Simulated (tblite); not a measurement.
**GFN2-xTB run of SiPH5O2 (SMILES O[SiH2]PO)**

Aim: the energy change on altering one bond length of SiPH5O2 at GFN2-xTB, from 2 runs. The job is set up through a Python script.

The results are computed with tblite 0.8.0.

21 further runs of the same task are left out: 21 set aside as unsound or not needed.

### 1 The molecule

SiPH5O2 has 9 atoms, charge 0, and is taken as a singlet. SMILES: `O[SiH2]PO`. The coordinates come from a GFN2-xTB relaxation. This is one conformer, not always the lowest.

Bond lengths: O1–Si2 1.620 Å, Si2–P3 2.273 Å, P3–O4 1.676 Å, O1–H5 0.958 Å, Si2–H6 1.462 Å, Si2–H7 1.463 Å, P3–H8 1.403 Å, O4–H9 0.959 Å. Some angles: O1–Si2–P3 107.4°, Si2–P3–O4 92.6°, O1–Si2–H6 108.3°, O1–Si2–H7 107.7°, P3–Si2–H6 108.2°, P3–Si2–H7 112.1°, Si2–O1–H5 118.2°, Si2–P3–H8 94.7°, O4–P3–H8 96.7°, P3–O4–H9 111.8°.

### 2 Energy and forces at GFN2-xTB

The input, molecule.xyz:

```xyz
9
start geometry
O     -1.111630     0.938100    -0.920260
Si     0.434400     1.026250    -0.445770
P      0.810090    -0.711960     0.970360
O     -0.759580    -1.278330     0.814590
H     -1.641570     0.206850    -0.601860
H      0.615710     2.270020     0.301130
H      1.271920     0.952880    -1.642700
H      1.379990    -1.538990    -0.009670
H     -0.999340    -1.864820     1.534180
```

The input, script.py:

```python
# GFN2-xTB energy and gradient
import json
import numpy as np
from tblite.interface import Calculator
from tblite.interface import symbols_to_numbers

symbols = list(map(str, np.loadtxt("molecule.xyz", skiprows=2, usecols=0, dtype=str, ndmin=1)))
numbers = np.array(symbols_to_numbers(symbols))
positions = np.loadtxt("molecule.xyz", skiprows=2, usecols=(1, 2, 3), ndmin=2) / 0.5291772

calculator = Calculator("GFN2-xTB", numbers, positions, charge=0, uhf=0)
calculator.set("verbosity", 0)
calculator.set("accuracy", 0.1)
calculator.add("spin-polarization", 1.0)
res = calculator.singlepoint()

print(f"Total energy: {res.get('energy') * 2625.4996:.8f} kJ/mol")
eps = np.atleast_2d(res.get("orbital-energies")) * 27.211386
occ = np.atleast_2d(res.get("orbital-occupations"))
filled = occ.sum(axis=0) if eps.shape[0] == 1 else occ[0]
homo = np.nonzero(filled > 0.5)[0].max()
print("  MO   occupation   energy/eV")
for i in range(max(0, homo - 4), min(eps.shape[1], homo + 5)):
    print(f"{i + 1:4d} {filled[i]:10.4f} {eps[0, i]:12.4f}")
mu = res.get("dipole") * 2.541746
print(f"dipole: {np.linalg.norm(mu):.4f} D, components " + " ".join(f"{c:.4f}" for c in mu))
q = res.get("charges")
g = res.get("gradient")
print("atom     charge      dE/dx        dE/dy        dE/dz   (Eh/bohr)")
for i, s in enumerate(symbols):
    print(f"{s:<2}{i + 1:<3} {q[i]:9.4f} {g[i, 0]:12.7f} {g[i, 1]:12.7f} {g[i, 2]:12.7f}")
print(f"gradient norm {np.linalg.norm(g):.6f} Eh/bohr")
out = {k: np.asarray(res.get(k)).tolist() for k in ("energy", "gradient", "charges", "dipole", "orbital-energies", "orbital-occupations")}
out.update(symbols=symbols, positions=(positions * 0.529177210903).tolist())
json.dump(out, open("results.json", "w"))
```

Command:

```console
$ python script.py
```

Log:

```text
Total energy: -39387.62042593 kJ/mol
  MO   occupation   energy/eV
   9     1.0000     -13.3198
  10     1.0000     -13.1478
  11     1.0000     -11.6700
  12     1.0000     -11.2156
  13     1.0000     -10.0292
  14     0.0000      -5.5512
  15     0.0000      -5.1375
  16     0.0000      -4.4302
  17     0.0000      -4.1323
dipole: 1.2805 D, components -0.4096 -1.1747 0.3033
atom     charge      dE/dx        dE/dy        dE/dz   (Eh/bohr)
O 1     -0.4491    0.0002063    0.0000537    0.0000618
Si2      0.5204   -0.0001061    0.0000300   -0.0000738
P 3     -0.1452   -0.0000162    0.0000313   -0.0000926
O 4     -0.4502    0.0001308   -0.0000940    0.0001797
H 5      0.3277   -0.0000499   -0.0000570    0.0000333
H 6     -0.0719   -0.0000443   -0.0000058   -0.0000152
H 7     -0.0644    0.0000168   -0.0000036    0.0000134
H 8      0.0238   -0.0000210   -0.0000027    0.0000049
H 9      0.3089   -0.0001164    0.0000483   -0.0001114
gradient norm 0.000416 Eh/bohr
```

It took 0.81 s on 1 thread of Intel Xeon at 2.50GHz (Skylake/Cascade Lake), shared host.

### 3 The distorted shape, same level

The input, calc.py:

```python
"""GFN2-xTB energy and gradient"""
import json
import numpy as np
from tblite.interface import Calculator
from tblite.interface import symbols_to_numbers

geometry = """
O     -0.846636     1.303759    -1.079475
Si     0.699394     1.391909    -0.604985
P      1.075084    -0.346301     0.811145
O     -0.494586    -0.912671     0.655375
H     -1.641570     0.206850    -0.601860
H      0.880704     2.635679     0.141915
H      1.536914     1.318539    -1.801915
H      1.644984    -1.173331    -0.168885
H     -0.734346    -1.499161     1.374965
"""
lines = [l.split() for l in geometry.strip().splitlines()]
symbols = [l[0] for l in lines]
numbers = np.array(symbols_to_numbers(symbols))
positions = np.array([l[1:4] for l in lines], float) / 0.529177210903

xtb = Calculator("GFN2-xTB", numbers, positions, charge=0, uhf=0)
xtb.set("verbosity", 0)
xtb.set("accuracy", 0.1)
xtb.add("spin-polarization", 1.0)
sp = xtb.singlepoint()

print(f"Total energy: {sp.get('energy') * 2625.4996:.8f} kJ/mol")
eps = np.atleast_2d(sp.get("orbital-energies")) * 27.211386
occ = np.atleast_2d(sp.get("orbital-occupations"))
filled = occ.sum(axis=0) if eps.shape[0] == 1 else occ[0]
homo = np.nonzero(filled > 0.5)[0].max()
print("  MO   occupation   energy/eV")
for i in range(max(0, homo - 4), min(eps.shape[1], homo + 5)):
    print(f"{i + 1:4d} {filled[i]:10.4f} {eps[0, i]:12.4f}")
mu = sp.get("dipole") * 2.541746
print(f"|mu|: {np.linalg.norm(mu):.4f} D, components " + " ".join(f"{c:.4f}" for c in mu))
q = sp.get("charges")
g = sp.get("gradient")
print("atom     charge      dE/dx        dE/dy        dE/dz   (Eh/bohr)")
for i, s in enumerate(symbols):
    print(f"{s:<2}{i + 1:<3} {q[i]:9.4f} {g[i, 0]:12.7f} {g[i, 1]:12.7f} {g[i, 2]:12.7f}")
print(f"gradient norm {np.linalg.norm(g):.6f} Eh/bohr")
out = {k: np.asarray(sp.get(k)).tolist() for k in ("energy", "gradient", "charges", "dipole", "orbital-energies", "orbital-occupations")}
out.update(symbols=symbols, positions=(positions * 0.529177210903).tolist())
json.dump(out, open("results.json", "w"))
```

Command:

```console
$ python calc.py
```

Log:

```text
Total energy: -39211.69297337 kJ/mol
  MO   occupation   energy/eV
   9     1.0000     -12.8054
  10     1.0000     -12.6956
  11     1.0000     -11.4987
  12     1.0000     -11.1582
  13     1.0000     -10.0186
  14     0.0000      -7.3257
  15     0.0000      -5.3776
  16     0.0000      -5.0009
  17     0.0000      -4.0502
|mu|: 1.9263 D, components -0.4944 -1.7373 0.6695
atom     charge      dE/dx        dE/dy        dE/dz   (Eh/bohr)
O 1     -0.4171    0.0346971    0.0604437   -0.0291703
Si2      0.5058    0.0201079    0.0012683    0.0054424
P 3     -0.1523   -0.0010649   -0.0002632   -0.0005962
O 4     -0.4404    0.0026503   -0.0004289    0.0032035
H 5      0.3165   -0.0552464   -0.0620075    0.0230393
H 6     -0.0782   -0.0011033    0.0002833   -0.0011226
H 7     -0.0699   -0.0012649    0.0010512   -0.0004959
H 8      0.0201    0.0005658   -0.0000133    0.0002144
H 9      0.3155    0.0006584   -0.0003337   -0.0005146
gradient norm 0.116608 Eh/bohr
```

Run time: 1 s. Hardware: 1 thread of Intel Xeon at 2.50GHz (Skylake/Cascade Lake), shared host.

### 4 Results

At GFN2-xTB:

```
                                                         quantity         value
                                        first shape: total energy  -15.00195 Eh
                                       first shape: dipole moment        1.28 D
                                         first shape: HOMO energy     -10.03 eV
                                         first shape: LUMO energy      -5.55 eV
                                       first shape: HOMO–LUMO gap       4.48 eV
                            first shape: largest force on an atom    0.012 eV/Å
                                    distorted shape: total energy  -14.93495 Eh
                                   distorted shape: dipole moment        1.93 D
                                     distorted shape: HOMO energy     -10.02 eV
                                     distorted shape: LUMO energy      -7.33 eV
                                   distorted shape: HOMO–LUMO gap       2.69 eV
                        distorted shape: largest force on an atom    4.432 eV/Å
energy change with the O1–H5 bond stretched from 0.958 to 1.436 Å      1.823 eV
```

With the O1–H5 bond stretched from 0.958 to 1.436 Å the energy rises by 1.82 eV (176 kJ/mol). Mulliken charges (first shape) run from -0.45 on O4 to +0.52 on Si2.
